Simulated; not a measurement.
# Ni3O: a trial structure relaxed, part 3 of 4

Where does Ni3O go from the start given, A15 type (Pm-3n, No. 223)?

DFT r2SCAN, scalar-relativistic, plane waves, PAW. Earlier steps stand in the parts before.

### Step 4. Relaxing cell and atoms

The input, input.yaml:

```yaml
crystal:
  lattice:
    - [4.362508047, 0.0, 0.0]
    - [0.0, 4.362508047, 0.0]
    - [0.0, 0.0, 4.362508047]
  atoms:
    - { symbol: Ni, position: [0.0, 0.5, 0.25], spin: 1.05 }
    - { symbol: Ni, position: [0.0, 0.5, 0.75], spin: 1.05 }
    - { symbol: Ni, position: [0.25, 0.0, 0.5], spin: 1.05 }
    - { symbol: Ni, position: [0.75, 0.0, 0.5], spin: 1.05 }
    - { symbol: Ni, position: [0.5, 0.75, 0.0], spin: 1.05 }
    - { symbol: Ni, position: [0.5, 0.25, 0.0], spin: 1.05 }
    - { symbol: O, position: [0.0, 0.0, 0.0], spin: 0.31 }
    - { symbol: O, position: [0.5, 0.5, 0.5], spin: 0.31 }
basis:
  ecutwfc: 500
kpoints:
  mp_grid: { grid: [10, 10, 10] }
hamiltonian:
  xc: r2scan
scf:
  occupations: { method: gaussian, width: 0.1 }
output:
  forces: true
  stress: true
  eigenvalues: true
  populations: true
magnetization:
  spin_polarized: true
relax:
  adjacent_minimum: "off"
  f_tol: 0.01
  max_steps: 80
  cell: { stress_tol: 0.05 }
```

Command:

```bash
$ dft run input.yaml --threads 1 --pin off --max-ram 2560MiB --backend cpu --events-out ev --progress --plain --runs-dir out
```

Standard output:

```text
Warning: RAYON_NUM_THREADS=1 ignored (pool sized by the plan → 1); use --threads N
Engine: dft, x86_64-unknown-linux-gnu
Pseudopotentials: kind: paw
Pseudopotential: Ni, paw, valence charge 18, recommended cutoff 500 eV (meta_gga), Ni.paw
Pseudopotential: O, paw, valence charge 6, recommended cutoff 500 eV (meta_gga), O.paw
Functional definition: r2SCAN
  parameter k0 = 0.174
  parameter k1 = 0.065
  parameter a1 = 4.9479
  exchange = r2scan_x(k0 = k0, k1 = k1, a1 = a1)
  correlation = r2scan_c
Crystal: 8 atoms, lattice volume = 83.025 Å³
Basis set: ecut = 500 eV, 2103 PW (Γ), exchange–correlation on 128×128×128 points (64 copies of the dense FFT grid, shifted against one another)
Bands: 77, of which v1, the nominal top of the filled ones, is band 60 counted from 1 (59 counted from 0)
Symmetry: 48 space group operations
Space group: Pm-3n (ITA 223), of the structure as read, at distance tolerance 4.4e-5 Å
Magnetic group: BNS 223.104 (UNI 1606), of the structure as read, at distance tolerance 4.4e-5 Å
k-points: 56 of 1000
Non-local potential: Ni, projectors of the file, l = 0: 3, l = 1: 2, l = 2: 3, l = 3: 1
Non-local potential: O, projectors of the file, l = 0: 2, l = 1: 2, l = 2: 1
PAW form: soft (Blöchl's): semilocal exchange-correlation on the pseudo side does not see the compensation charge
PAW frozen core: Ni, regenerated for the run's functional (the file was generated under x = pbe(κ = 0.804, μ = 0.2195149727645171), c = pbe(β = 0.06672455060314922))
PAW frozen core: O, regenerated for the run's functional (the file was generated under x = pbe(κ = 0.804, μ = 0.2195149727645171), c = pbe(β = 0.06672455060314922))
PAW one-centre angular grid: Ni, 590 points (default); XC on 160 Gauss nodes
PAW one-centre angular grid: O, 302 points (default); XC on 160 Gauss nodes
Initial density: superposition of atomic densities (chi_scale 0.1, normalization cell, long waves kept (reshape's long-wave potential 0.01 eV rms))
Starting moments: Σ|m| = 6.92 μB on 8 of 8 sites
Initial wavefunctions: pseudopotential atomic-orbital guess
Functional: x = r2scan, c = r2scan; τ floored in thin density (d = 2e-4 eV/Å³)
SCF iter   1: F=—  HF=-36193.227494 eV  |F-HF|=—  |Δ(HF+E_count)|=         —  Δρ=1.05e-1 (↑1.05e-1 ↓1.02e-1)  dr2=3.57e1  dr2_τ=2.22e-1  dr2_m=1.02e-1  M=6.164 μB ∫|m|=6.505 μB  β_m=1.00  ethr=3.10e-3  ⟨swp⟩=5.4  Hψ=29282  notcnv=0  defer=20
Mixer restart at iter 1: flushing history
preconditioner: auto → Kerker (q_TF=auto, 2.901 Å⁻¹)  [metal: Δε(μ)=0.001 eV  Ē_g=9.840 eV  σ=0.100 eV  W_gap=0.01  n_scr=32 (ndim 8)  ℏωp=34.6 eV  f_vac=0.000  D(μ)=14.60/eV (n_scr^D=250)]
spin=Collinear: Kerker preconditioning applied to the charge; magnetization (m = ρ↑ − ρ↓) channel mixes plain (no charge-response kernel on spin).
SCF iter   2: F=—  HF=-36196.028043 eV  |F-HF|=—  |Δ(HF+E_count)|=    2.80e0  Δρ=5.73e-2 (↑5.60e-2 ↓5.73e-2)  dr2=1.42e1  dr2_τ=5.32e-2  dr2_m=2.35e-2  M=6.124 μB ∫|m|=6.830 μB  β_m=1.00  ethr=3.10e-3  ⟨swp⟩=3.4  Hψ=15784  notcnv=0  defer=983  κ⁻¹=1.0e0(r=1)
SCF iter   3: F=—  HF=-36197.345592 eV  |F-HF|=—  |Δ(HF+E_count)|=    1.32e0  Δρ=2.20e-2 (↑2.08e-2 ↓2.20e-2)  dr2=1.81e0  dr2_τ=8.99e-3  dr2_m=2.14e-2  M=6.012 μB ∫|m|=7.053 μB  β_m=1.00  ethr=3.10e-3  ⟨swp⟩=3.4  Hψ=15761  notcnv=0  defer=980  κ⁻¹=3.2e-2(r=2)
SCF iter   4: F=—  HF=-36197.768844 eV  |F-HF|=—  |Δ(HF+E_count)|=   4.23e-1  Δρ=2.09e-2 (↑1.93e-2 ↓2.09e-2)  dr2=9.22e-1  dr2_τ=1.37e-2  dr2_m=3.16e-3  M=5.976 μB ∫|m|=6.985 μB  β_m=1.00  ethr=1.51e-3  ⟨swp⟩=2.1  Hψ=10777  notcnv=0  defer=981  κ⁻¹=5.8e-3(r=3)
SCF iter   5: F=—  HF=-36198.874729 eV  |F-HF|=—  |Δ(HF+E_count)|=    1.11e0  Δρ=9.24e-3 (↑7.81e-3 ↓9.24e-3)  dr2=1.66e-1  dr2_τ=2.23e-3  dr2_m=3.97e-3  M=5.960 μB ∫|m|=6.860 μB  β_m=1.00  ethr=7.68e-4  ⟨swp⟩=3.1  Hψ=14275  notcnv=0  defer=980  κ⁻¹=1.8e-3(r=4)
SCF iter   6: F=—  HF=-36199.265936 eV  |F-HF|=—  |Δ(HF+E_count)|=         —  Δρ=1.59e-2 (↑5.06e-3 ↓1.59e-2)  dr2=7.91e-2  dr2_τ=2.06e-3  dr2_m=4.68e-2  M=5.984 μB ∫|m|=6.903 μB  β_m=1.00  ethr=1.39e-4  ⟨swp⟩=2.5  Hψ=15781  notcnv=0  defer=980
Mixer restart at iter 6: flushing history
SCF iter   7: F=—  HF=-36199.236615 eV  |F-HF|=—  |Δ(HF+E_count)|=   2.93e-2  Δρ=4.38e-3 (↑3.38e-3 ↓4.38e-3)  dr2=2.23e-2  dr2_τ=1.44e-4  dr2_m=1.12e-3  M=5.964 μB ∫|m|=6.899 μB  β_m=1.00  ethr=4.17e-5  ⟨swp⟩=2.3  Hψ=16319  notcnv=0  defer=980
SCF iter   8: F=—  HF=-36199.233560 eV  |F-HF|=—  |Δ(HF+E_count)|=   3.06e-3  Δρ=2.56e-3 (↑1.90e-3 ↓2.56e-3)  dr2=7.93e-3  dr2_τ=1.14e-4  dr2_m=3.45e-4  M=5.971 μB ∫|m|=6.919 μB  β_m=1.00  ethr=1.86e-5  ⟨swp⟩=2.0  Hψ=13738  notcnv=0  defer=976  κ⁻¹=1.0e0(r=1)
SCF iter   9: F=—  HF=-36200.382407 eV  |F-HF|=—  |Δ(HF+E_count)|=         —  Δρ=6.24e-2 (↑4.06e-3 ↓6.24e-2)  dr2=4.81e-1  dr2_τ=9.51e-3  dr2_m=8.08e-1  M=6.002 μB ∫|m|=6.913 μB  β_m=1.00  ethr=6.61e-6  ⟨swp⟩=1.1  Hψ=8647  notcnv=0  defer=976
Mixer restart at iter 9: flushing history
SCF iter  10: F=—  HF=-36199.287688 eV  |F-HF|=—  |Δ(HF+E_count)|=    1.09e0  Δρ=6.30e-3 (↑4.43e-3 ↓6.30e-3)  dr2=3.58e-2  dr2_τ=1.97e-4  dr2_m=3.33e-3  M=6.017 μB ∫|m|=6.878 μB  β_m=1.00  ethr=4.17e-5  ⟨swp⟩=3.0  Hψ=19934  notcnv=0  defer=976
SCF iter  11: F=—  HF=-36199.288768 eV  |F-HF|=—  |Δ(HF+E_count)|=   1.08e-3  Δρ=4.09e-3 (↑3.19e-3 ↓4.09e-3)  dr2=1.70e-2  dr2_τ=6.97e-5  dr2_m=5.17e-4  M=6.006 μB ∫|m|=6.848 μB  β_m=1.00  ethr=2.99e-5  ⟨swp⟩=2.5  Hψ=15161  notcnv=0  defer=978  κ⁻¹=1.0e0(r=1)
SCF iter  12: F=—  HF=-36199.291528 eV  |F-HF|=—  |Δ(HF+E_count)|=   2.76e-3  Δρ=2.80e-3 (↑2.52e-3 ↓2.80e-3)  dr2=9.74e-3  dr2_τ=3.74e-5  dr2_m=4.86e-5  M=6.007 μB ∫|m|=6.834 μB  β_m=1.00  ethr=1.42e-5  ⟨swp⟩=1.0  Hψ=8628  notcnv=0  defer=981  κ⁻¹=8.8e-2(r=2)
SCF iter  13: F=—  HF=-36199.297464 eV  |F-HF|=—  |Δ(HF+E_count)|=   5.94e-3  Δρ=8.49e-4 (↑8.49e-4 ↓7.57e-4)  dr2=8.73e-4  dr2_τ=9.19e-6  dr2_m=2.25e-5  M=6.009 μB ∫|m|=6.814 μB  β_m=1.00  ethr=8.11e-6  ⟨swp⟩=2.2  Hψ=14954  notcnv=0  defer=983  κ⁻¹=1.7e-2(r=3)
SCF iter  14: F=—  HF=-36199.298623 eV  |F-HF|=—  |Δ(HF+E_count)|=   1.16e-3  Δρ=7.18e-4 (↑5.78e-4 ↓7.18e-4)  dr2=3.24e-4  dr2_τ=5.52e-6  dr2_m=6.94e-6  M=6.010 μB ∫|m|=6.814 μB  β_m=1.00  ethr=7.27e-7  ⟨swp⟩=2.0  Hψ=15023  notcnv=0  defer=983  κ⁻¹=2.1e-3(r=4)
SCF iter  15: F=—  HF=-36199.299122 eV  |F-HF|=—  |Δ(HF+E_count)|=   4.99e-4  Δρ=3.53e-4 (↑3.06e-4 ↓3.53e-4)  dr2=8.42e-5  dr2_τ=1.52e-6  dr2_m=4.30e-6  M=6.011 μB ∫|m|=6.816 μB  β_m=1.00  ethr=2.70e-7  ⟨swp⟩=2.1  Hψ=12269  notcnv=0  defer=983  κ⁻¹=9.8e-4(r=5)
SCF iter  16: F=—  HF=-36199.299328 eV  |F-HF|=—  |Δ(HF+E_count)|=   2.06e-4  Δρ=1.27e-4 (↑1.13e-4 ↓1.27e-4)  dr2=7.93e-6  dr2_τ=2.93e-7  dr2_m=1.91e-6  M=6.012 μB ∫|m|=6.815 μB  β_m=1.00  ethr=7.02e-8  ⟨swp⟩=2.0  Hψ=15028  notcnv=0  defer=983  κ⁻¹=2.4e-4(r=6)
SCF iter  17: F=—  HF=-36199.822154 eV  |F-HF|=—  |Δ(HF+E_count)|=         —  Δρ=4.53e-2 (↑2.04e-3 ↓4.53e-2)  dr2=2.56e-1  dr2_τ=4.96e-3  dr2_m=4.23e-1  M=5.992 μB ∫|m|=6.844 μB  β_m=1.00  ethr=6.61e-9  ⟨swp⟩=2.0  Hψ=15194  notcnv=0  defer=983
Mixer restart at iter 17: flushing history
SCF iter  18: F=—  HF=-36199.246713 eV  |F-HF|=—  |Δ(HF+E_count)|=   5.75e-1  Δρ=6.97e-3 (↑4.05e-3 ↓6.97e-3)  dr2=4.67e-2  dr2_τ=3.22e-4  dr2_m=3.61e-3  M=5.959 μB ∫|m|=6.848 μB  β_m=1.00  ethr=4.17e-5  ⟨swp⟩=2.8  Hψ=17523  notcnv=0  defer=983
SCF iter  19: F=—  HF=-36199.239430 eV  |F-HF|=—  |Δ(HF+E_count)|=   7.28e-3  Δρ=2.53e-3 (↑2.23e-3 ↓2.53e-3)  dr2=8.62e-3  dr2_τ=1.07e-4  dr2_m=3.42e-4  M=5.973 μB ∫|m|=6.885 μB  β_m=1.00  ethr=3.89e-5  ⟨swp⟩=2.0  Hψ=13630  notcnv=0  defer=985  κ⁻¹=1.0e0(r=1)
SCF iter  20: F=—  HF=-36199.241272 eV  |F-HF|=—  |Δ(HF+E_count)|=   1.84e-3  Δρ=1.61e-3 (↑1.54e-3 ↓1.61e-3)  dr2=4.27e-3  dr2_τ=9.74e-6  dr2_m=2.93e-5  M=5.973 μB ∫|m|=6.896 μB  β_m=1.00  ethr=7.19e-6  ⟨swp⟩=1.4  Hψ=8740  notcnv=0  defer=985  κ⁻¹=3.3e-2(r=2)
SCF iter  21: F=—  HF=-36199.242349 eV  |F-HF|=—  |Δ(HF+E_count)|=         —  Δρ=6.39e-4 (↑6.39e-4 ↓6.03e-4)  dr2=6.55e-4  dr2_τ=7.00e-6  dr2_m=4.15e-5  M=5.973 μB ∫|m|=6.904 μB  ethr=3.56e-6  ⟨swp⟩=2.3  Hψ=14100  notcnv=0  defer=985
Mixer restart at iter 21: flushing history
SCF iter  22: F=—  HF=-36199.299352 eV  |F-HF|=—  |Δ(HF+E_count)|=         —  Δρ=8.20e-5 (↑7.18e-5 ↓8.20e-5)  dr2=4.02e-6  dr2_τ=8.11e-8  dr2_m=2.23e-7  M=6.012 μB ∫|m|=6.814 μB  β_m=1.00  ethr=6.61e-9  ⟨swp⟩=3.8  Hψ=24455  notcnv=0  defer=620
SCF iter  23: F=—  HF=-36199.299355 eV  |F-HF|=—  |Δ(HF+E_count)|=   3.40e-6  Δρ=6.38e-5 (↑5.62e-5 ↓6.38e-5)  dr2=2.58e-6  dr2_τ=4.36e-8  dr2_m=3.40e-8  M=6.012 μB ∫|m|=6.813 μB  β_m=1.00  ethr=3.35e-9  ⟨swp⟩=1.0  Hψ=9968  notcnv=0  defer=621  κ⁻¹=1.0e0(r=1)
SCF iter  24: F=—  HF=-36199.299362 eV  |F-HF|=—  |Δ(HF+E_count)|=   7.05e-6  Δρ=3.26e-5 (↑2.30e-5 ↓3.26e-5)  dr2=6.81e-7  dr2_τ=5.72e-9  dr2_m=7.37e-8  M=6.012 μB ∫|m|=6.813 μB  β_m=1.00  ethr=2.15e-9  ⟨swp⟩=2.3  Hψ=15675  notcnv=0  defer=624  κ⁻¹=1.5e-1(r=2)
SCF iter  25: F=—  HF=-36199.299364 eV  |F-HF|=—  |Δ(HF+E_count)|=   1.51e-6  Δρ=1.93e-5 (↑1.11e-5 ↓1.93e-5)  dr2=2.04e-7  dr2_τ=3.02e-9  dr2_m=2.94e-8  M=6.012 μB ∫|m|=6.813 μB  β_m=1.00  ethr=5.67e-10  ⟨swp⟩=2.1  Hψ=14338  notcnv=0  defer=628  κ⁻¹=2.7e-2(r=3)
SCF iter  26: F=—  HF=-36199.299364 eV  |F-HF|=—  |Δ(HF+E_count)|=   3.20e-7  Δρ=1.26e-5 (↑1.04e-5 ↓1.26e-5)  dr2=8.50e-8  dr2_τ=1.85e-9  dr2_m=1.44e-9  M=6.012 μB ∫|m|=6.813 μB  β_m=1.00  ethr=1.70e-10  ⟨swp⟩=2.0  Hψ=12678  notcnv=0  defer=628  κ⁻¹=5.9e-3(r=4)
SCF iter  27: F=—  HF=-36199.299364 eV  |F-HF|=—  |Δ(HF+E_count)|=   1.18e-7  Δρ=6.75e-6 (↑6.05e-6 ↓6.75e-6)  dr2=2.77e-8  dr2_τ=5.06e-10  dr2_m=6.82e-10  M=6.012 μB ∫|m|=6.813 μB  β_m=1.00  ethr=7.08e-11  ⟨swp⟩=2.3  Hψ=13860  notcnv=0  defer=627  κ⁻¹=2.6e-3(r=5)
SCF iter  28: F=-36199.299364 eV  HF=-36199.299364 eV  |F-HF|=1.44e-8  |Δ(HF+E_count)|=   6.52e-8  Δρ=6.02e-6 (↑2.47e-6 ↓6.02e-6)  dr2=2.71e-8  dr2_τ=3.01e-10  dr2_m=3.03e-9  M=6.011 μB ∫|m|=6.813 μB  ethr=2.31e-11  ⟨swp⟩=8.1  Hψ=44243  notcnv=0
SCF 1 converged in 28 iterations: F = -36199.299364 eV  dr2 = 2.71e-8
relax step   1: F+E_penalty+E_count = -36199.29936425 eV  Δ(F+E_penalty+E_count) = +0.000e0 eV  max|allowed force component| = 2.168e-17 eV/Å  Δτ_max = 0.0000 Å  P = +3.400 GPa  Ω = 83.025 Å³  (28 SCF iters, dr2 threshold 1.00e-7 eV, accepted)
[... 19 lines left out ...]
relax step   2: F+E_penalty+E_count = -36199.31224716 eV  Δ(F+E_penalty+E_count) = -1.288e-2 eV  max|allowed force component| = 1.116e-16 eV/Å  Δτ_max = 0.0000 Å  P = +1.570 GPa  Ω = 83.951 Å³  energy of the carried Pulay correction = -1.424e-3 eV  (12 SCF iters, dr2 threshold 8.00e-7 eV, accepted)
[... 17 lines left out ...]
relax step   3: F+E_penalty+E_count = -36199.31507384 eV  Δ(F+E_penalty+E_count) = -2.827e-3 eV  max|allowed force component| = 4.597e-17 eV/Å  Δτ_max = 0.0000 Å  P = +0.048 GPa  Ω = 84.762 Å³  energy of the carried Pulay correction = -2.658e-3 eV  (12 SCF iters, dr2 threshold 8.00e-7 eV, accepted)
[... 20 lines left out ...]
relax step   4: F+E_penalty+E_count = -36199.31783073 eV  Δ(F+E_penalty+E_count) = -2.757e-3 eV  max|allowed force component| = 6.621e-17 eV/Å  Δτ_max = 0.0000 Å  P = +0.075 GPa  Ω = 84.762 Å³  stress off target by 7.48e-2 GPa  SCF on the basis re-selected at this cell (its energy is not comparable with the rows above)  (15 SCF iters)
[... 14 lines left out ...]
relax step   5: F+E_penalty+E_count = -36199.31777844 eV  Δ(F+E_penalty+E_count) = +5.229e-5 eV  max|allowed force component| = 1.298e-16 eV/Å  Δτ_max = 0.0000 Å  P = +0.001 GPa  Ω = 84.802 Å³  energy of the carried Pulay correction = -6.187e-5 eV  (9 SCF iters, dr2 threshold 1.40e-8 eV, accepted)
[... 17 lines left out ...]
relax step   6: F+E_penalty+E_count = -36199.31779214 eV  Δ(F+E_penalty+E_count) = -1.370e-5 eV  max|allowed force component| = 1.275e-16 eV/Å  Δτ_max = 0.0000 Å  P = +0.002 GPa  Ω = 84.802 Å³  stress off target by 1.94e-3 GPa  SCF on the basis re-selected at this cell (its energy is not comparable with the rows above)  (14 SCF iters)
basis re-selected at this cell: Δ(F+E_penalty+E_count) = -1.370e-5 eV, ΔP = +0.001 GPa vs the last step (what re-selecting the basis moved, of the pressure what is left beyond the Pulay correction that the steps carried, after the strain that the cell walked since its last selection, with what the two solves' SCF thresholds leave and, on support functions, any second-order correction that the steps lacked; it is no measure of the basis error at this ecutwfc). This SCF's stress stands 1.94e-3 GPa from its target on what of the cell is left free (relax.cell.stress_tol is 5.00e-2 GPa) and its largest allowed force component is 1.28e-16 eV/Å (relax.f_tol is 1.00e-2 eV/Å): within both
SCF converged after 14 iterations
Stability not checked: this state was not tested for a lower state beside it, because the mixer in use, unlike msr1, does not test its closes by its own steps (another_mixer; see scf.mixing.algorithm and scf.lower_state_search)
Magnetization: 6.0539 μB (63.0270 up, 56.9730 down)
Absolute magnetization: 6.8755 μB (∫|ρ↑−ρ↓|, with the PAW one-centre terms)
Spin contamination: 0.1870 ħ² per cell (⟨S²⟩ above its minimum at these occupations)
Per-site moments (μB) at R_I (Å): [(1.0010327953717932, 0.906143104602595), (1.0010327953717932, 0.906143104602595), (1.0010327953717923, 0.906143104602595), (1.0010327953717926, 0.906143104602595), (1.001032795371792, 0.906143104602595), (1.001032795371792, 0.906143104602595), (0.16685994661477707, 1.0130987896170527), (0.16685994661477707, 1.0130987896170527)]
Free energy (F): -36199.317792 eV
Harris-Foulkes:  -36199.317792 eV  (|F-HF|=4.37e-11)
Internal energy: -36199.277302 eV  (E = F + TS)
E sigma→0 (E₀):  -36199.297547 eV
Entropy (-TS):   -0.040491 eV (-5.061 meV/atom)
Fermi energy:    15.379211 eV
--- Per-component energies (eV) ---
  E_band       = -2084.771318
  E_kinetic    = 2033.438293
  E_local      = -22923.120756  (includes V_loc(G=0)·N_el)
  E_nonlocal   = 3984.066435
  E_hartree    = 9573.039587
  E_xc         = -608.164834
  E_vxc        = -894.258417  (∫ρ·V_xc dr)
  E_paw        = -10216.975685  (= ΣΔE_a)
  E_vpaw       = -3494.084032  (= ΣTr[D̂ρ^β])
  E_aug_tail   = 0.003366  (compensation charges beyond the density's cutoff)
  E_vtau       = 63.105905  (kinetic-family band-sum trace: ∫τ·v_τ [+ j·A + Jᵃ·Aᵃ] dr)
  E_ewald      = -18039.699413
  E_core_change = -1.864293  (= ΣΔE_core)
  E_smearing   = -0.040491  (= −TS)
  E_closure    = -0.000000  (closes the sum)
  Σ components = -36199.317792   (vs F -36199.317792, Δ=0.00e0)
--- Forces (eV/Å), atoms counted from 1 ---
  atom   1  Ni     0.00000000    -0.00000000     0.00000000
  atom   2  Ni    -0.00000000     0.00000000     0.00000000
  atom   3  Ni     0.00000000    -0.00000000     0.00000000
  atom   4  Ni    -0.00000000     0.00000000    -0.00000000
  atom   5  Ni    -0.00000000     0.00000000     0.00000000
  atom   6  Ni     0.00000000    -0.00000000    -0.00000000
  atom   7  O      0.00000000     0.00000000    -0.00000000
  atom   8  O      0.00000000     0.00000000     0.00000000
  max |Σ_I F_I| component: 5.32e-17 eV/Å
--- Stress (GPa, compression-positive) ---
        0.001944       0.000000       0.000000
        0.000000       0.001944      -0.000000
        0.000000      -0.000000       0.001944
  P = ⅓ Tr σ = 0.0019 GPa (0.019 kbar)
--- Band table (eV; the first three rows and the last of 112) ---
  k-point 0 ↑: bands = ["-92.5017", "-92.4906", "-92.4906", "-92.4423", "-92.4423", "-92.4423", "-51.5792", "-51.5792", "-51.5792", "-51.5193", "-51.5193", "-51.5193", "-51.5156", "-51.5156", "-51.5156", "-51.4993", "-51.4993", "-51.4993", "-51.3463", "-51.3463", "-51.3195", "-50.9221", "-50.9221", "-50.9221", "-4.5654", "-4.2535", "9.3063", "9.4004", "9.4004", "9.4004", "9.7616", "9.7616", "9.7616", "10.2988", "10.2988", "11.2062", "11.2062", "11.2062", "11.3661", "11.8650", "11.8650", "11.9737", "12.3018", "12.4071", "12.4071", "12.4071", "12.9565", "12.9565", "12.9565", "13.8149", "13.8149", "13.9999", "13.9999", "13.9999", "14.1346", "14.1346", "14.1346", "14.1381", "14.1381", "14.1381", "14.4102", "14.4102", "14.4102", "16.2923", "16.2923", "20.3062", "20.3062", "20.3062", "23.7785", "23.7785", "24.0153", "24.0153", "24.0153", "24.0765", "26.6207", "26.6207", "26.6207"]
[... 3 lines left out ...]
--- Relaxed structure (4 steps of the walk, 4 accepted, 2 SCFs on fresh bases) ---
  F+E_penalty+E_count = -36199.31779214 eV   max|allowed force component| = 1.275e-16 eV/Å   (the final SCF, on the basis selected at the relaxed cell)
  cell:  # Å, volume = 84.8025 Å³
    - [4.393421113224703, 6.141409419016069e-34, 1.3842621475283256e-34]
    - [7.425362715274226e-34, 4.393421113224703, 0.0]
    - [1.3842621475283256e-34, 0.0, 4.393421113224703]
  atoms:
    - { symbol: Ni, position: [-5.001062443028579e-35, 0.5, 0.25] }
    - { symbol: Ni, position: [-7.852242870318434e-35, 0.5, 0.7500000000000001] }
    - { symbol: Ni, position: [0.25, 3.0322533778133146e-36, 0.5] }
    - { symbol: Ni, position: [0.7500000000000001, 2.1125177561069244e-36, 0.5] }
    - { symbol: Ni, position: [0.5, 0.7500000000000001, -1.0117091838770459e-35] }
    - { symbol: Ni, position: [0.5, 0.25, -2.7592068651192162e-36] }
    - { symbol: O, position: [9.346813255591345e-35, -7.774640177236958e-36, -1.4255902136449284e-35] }
    - { symbol: O, position: [0.5, 0.5, 0.5] }
--- Löwdin populations: 8 sites ---
  site symbol       q [e]    m [muB]
     0     Ni     17.5285     0.9781
     1     Ni     17.5285     0.9781
     2     Ni     17.5285     0.9781
     3     Ni     17.5285     0.9781
     4     Ni     17.5285     0.9781
     5     Ni     17.5285     0.9781
     6      O      6.9312     0.1924
     7      O      6.9312     0.1924
  spilling = 0.008054 (of n_electrons = 120.000000)
```

Wall time 8 min (1 thread of Intel Xeon 6975P-C (Granite Rapids), shared host); peak memory 1.3 GiB.

Step by step:

```
step  energy from step 1 (eV/cell)  largest force component (eV/Å)  pressure (GPa)  volume (Å³)
   1                        0.0000                          0.0000            3.40        83.02
   2                       -0.0129                          0.0000            1.57        83.95
   3                       -0.0157                          0.0000            0.05        84.76
   4                       -0.0185                          0.0000            0.07        84.76
   5                       -0.0184                          0.0000            0.00        84.80
   6                       -0.0184                          0.0000            0.00        84.80
```

Step 1 is the start. Steps 4, 6 each repeat the geometry before them on a plane-wave basis chosen anew, so the energy can jump there without any move.

|  | before | after | change |
| --- | --- | --- | --- |
| a (Å) | 4.363 | 4.393 | +0.7 % |
| b (Å) | 4.363 | 4.393 | +0.7 % |
| c (Å) | 4.363 | 4.393 | +0.7 % |
| volume (Å³/atom) | 10.38 | 10.60 | +2.1 % |
| shortest distance (Å) | 2.181 | 2.197 | +0.7 % |
| space group (0.01 Å) | Pm-3n | Pm-3n | same |

Forces and stress were held to the start's 48 operations: a distortion of lower symmetry was not tested.

By site:

| atom | moment in the atom's sphere (μB) | Löwdin electrons |
| --- | --- | --- |
| Ni1 | 1.00 | 17.53 |
| Ni2 | 1.00 | 17.53 |
| Ni3 | 1.00 | 17.53 |
| Ni4 | 1.00 | 17.53 |
| Ni5 | 1.00 | 17.53 |
| Ni6 | 1.00 | 17.53 |
| O7 | 0.17 | 6.93 |
| O8 | 0.17 | 6.93 |

The Löwdin counts miss 0.97 of the 120 electrons, which the atomic orbitals do not span, so they are no charges.

(Continued in part 4 of 4.)
